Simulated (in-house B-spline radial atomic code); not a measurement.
# Ts¹¹³⁺: ionisation energy by several methods

How far do functionals differ on the ionisation energy of Ts¹¹³⁺? Each run solves Ts¹¹³⁺ and then the next ion ([He] 2s1).

The numbers are computed with in-house B-spline radial atomic code version 1 (Dirac-Coulomb, several functionals; spherical all-electron atom at the radial basis limit), except any that are marked as measured or tabulated.

**1. The atom as given**

| Item | Value |
| --- | --- |
| element | tennessine (Z = 117) |
| charge | +113 |
| electrons | 4 |
| configuration | [He] 2s2 |
| nucleus | Fermi, rms radius 6.129 fm |

Outer shells as boxes (Hund's rule):

[He] 2s2
```
[He] core
2s [↑↓]
```

The configuration is taken from the isoelectronic series, and need not be the lowest at this charge.

**2. OLYP, a GGA**

The run's settings:

```ini
Z = 117
electrons = 4.0
configuration = [He] 2s2
hamiltonian = dirac
method = optx,lyp
spin_polarised = False
nucleus = fermi
rms_radius = 6.128898200322215
mass_number = 294
atomic_mass = 294.21084
speed_of_light = 137.035999084
```

From the run's result record (rounded, not every field):

```text
{
  "status": "converged",
  "scf [iteration, energy, orbital gradient]": [
    [1, -22241.4962693, 13.9],
    [2, -22250.4144165, 0.139],
    [3, -22250.4152738, 0.0687],
    [4, -22250.4154835, 0.034],
    [5, -22250.4155516, 0.000687],
    [6, -22250.4155517, 0.00018],
    [7, -22250.4155518, 2.41e-06],
    [8, -22250.4155518, 4.18e-08]
  ],
  "energy [hartree]": {"total": -22250.4155518, "kinetic": 40412.74107, "nuclear": -62938.8869588, "coulomb": 433.307217262, "xc": -157.576880211},
  "breit [hartree]": {"gaunt": 37.63345, "retardation": -0.9897496, "frequency_dependence": 0.1341516},
  "qed [hartree]": {"uehling": -38.8112, "wichmann_kroll": 2.457514},
  "recoil [hartree]": 0.0414877,
  "orbitals [hartree, bohr; first row names the columns]": [
    ["name", "occ", "eps", "<r>", "<r^2>", "<1/r>", "r_max", "density_at_nucleus", "small_component", "breit_shift", "hyperfine_A/g_I (MHz)"],
    ["1s1/2", 2.0, -8661.5995, 0.0089506, 0.00011864, 210.29, 0.00462, 16473000.0, 0.2318, 32.356, 1916900000.0],
    ["2s1/2", 2.0, -2266.9466, 0.035699, 0.0015826, 59.324, 0.031029, 3959500.0, 0.060674, 4.2875, 419830000.0]
  ],
  "sum_r [bohr^k]": {"-1": 539.2325, "1": 0.08929866, "2": 0.003402543},
  "density_at_nucleus [bohr^-3]": 40864420.0,
  "radius_at_0.001 [bohr]": 0.1675,
  "radius_enclosing [bohr]": {"0.5": 0.01644, "0.9": 0.04852, "0.99": 0.07592},
  "slater [hartree]": {"F0(1s1/2,1s1/2)": 110.73, "F0(1s1/2,2s1/2)": 39.995, "G0(1s1/2,2s1/2)": 6.8896, "F0(2s1/2,2s1/2)": 25.937},
  "ionisation_energy [hartree]": 2278.5179
}
```

It took 0.08 s on 1 thread, shared host.

The run also solves the next ion with the same method; the record keeps the difference, ionisation_energy. radius_at_0.001 is where the density falls to 0.001 electrons per bohr³.

Radial density 4πr²n(r) and radial functions P(r) = rR(r):

```tsv
r (bohr)	4πr²n	1s1/2	2s1/2
0.000604	55.48	4.2121	2.0183
0.000800	72.95	4.8166	2.2839
0.00106	93.78	5.4562	2.5485
0.00140	117.2	6.1039	2.7912
0.00186	142.6	6.7490	2.9912
0.00246	166.2	7.3177	3.0969
0.00325	184.0	7.7534	3.0575
0.00431	190.6	7.9754	2.7971
0.00570	180.8	7.8820	2.2400
0.00755	153.2	7.3915	1.3142
0.0100	113.8	6.4656	0.0019
0.0132	77.12	5.1759	-1.5917
0.0175	56.66	3.6579	-3.2705
0.0232	55.06	2.1991	-4.6050
0.0307	56.32	1.0729	-5.1302
0.0407	43.66	0.3927	-4.5927
0.0538	21.55	0.1002	-3.2243
0.0713	5.809	0.0154	-1.6688
0.0944	0.7283	0.0013	-0.5894
0.125	0.03367	0.0000	-0.1265
```

Clear maxima of the radial density (full grid of the record): 0.0043, 0.027 bohr.

**3. relativistic LDA**

Changes to the settings of step 2:

```diff
@@ -4,3 +4,3 @@
 hamiltonian = dirac
-method = optx,lyp
+method = lda_x_rel,vwn
 spin_polarised = False
```

From the record:

```text
{
  "status": "converged",
  "iterations": 6,
  "energy [hartree]": {"total": -22131.6681433, "kinetic": 39896.1128378, "nuclear": -62419.6992448, "coulomb": 430.280396549, "xc": -38.3621327866},
  "qed [hartree]": {"uehling": -38.14413, "wichmann_kroll": 2.423767},
  "recoil [hartree]": 0.04126629,
  "orbitals [hartree, bohr; first row names the columns]": [
    ["name", "occ", "eps", "<r>"],
    ["1s1/2", 2.0, -8592.3008, 0.0090154],
    ["2s1/2", 2.0, -2253.9511, 0.035893]
  ],
  "sum_r [bohr^k]": {"-1": 534.7643, "1": 0.08981582, "2": 0.003438789},
  "ionisation_energy [hartree]": 2266.14345
}
```

Run time: 0.07 s. Hardware: 1 thread, shared host.

**4. RPBE, a GGA**

Changes to the settings of step 3:

```diff
@@ -4,3 +4,3 @@
 hamiltonian = dirac
-method = lda_x_rel,vwn
+method = rpbe,pbe
 spin_polarised = False
```

From the record:

```text
{
  "status": "converged",
  "iterations": 7,
  "energy [hartree]": {"total": -22253.3053579, "kinetic": 40424.3917755, "nuclear": -62950.5726987, "coulomb": 433.366070128, "xc": -160.490504907},
  "breit [hartree]": {"gaunt": 37.64171, "retardation": -0.9903392, "frequency_dependence": 0.1342414},
  "qed [hartree]": {"uehling": -38.82702, "wichmann_kroll": 2.458308},
  "recoil [hartree]": 0.04149309,
  "orbitals [hartree, bohr; first row names the columns]": [
    ["name", "occ", "eps", "<r>"],
    ["1s1/2", 2.0, -8662.921, 0.0089503],
    ["2s1/2", 2.0, -2267.0818, 0.035695]
  ],
  "sum_r [bohr^k]": {"-1": 539.3326, "1": 0.08929048, "2": 0.003402086},
  "ionisation_energy [hartree]": 2278.86426
}
```

Wall time 0.07 s (1 thread, shared host).

**5. All methods side by side**

| method | rung | total energy (hartree) | ΔSCF (eV) | −ε highest (eV) |
| --- | --- | --- | --- | --- |
| relativistic LDA | LDA | -22131.6681 | 61664.9 | 61333.1 (2s1/2) |
| OLYP | GGA | -22250.4156 | 62001.6 | 61686.8 (2s1/2) |
| RPBE | GGA | -22253.3054 | 62011.1 | 61690.4 (2s1/2) |

For the ionisation energy the methods span 346.2 eV, from relativistic LDA (61664.9 eV) to RPBE (62011.1 eV), which is 0.56 % of the mean. No tabulated value is at hand. Relativistic terms that a run leaves out are large in so heavy an atom.

Members of this set that are not shown: 1 used exact exchange with fractional occupations of an open shell, which is unsound here.

What each method cost (CPU seconds, one thread, shared host; runs marked * also made radial tables):

| method | CPU time |
| --- | --- |
| relativistic LDA | 0.07 s |
| RPBE | 0.07 s |
| OLYP* | 0.08 s |
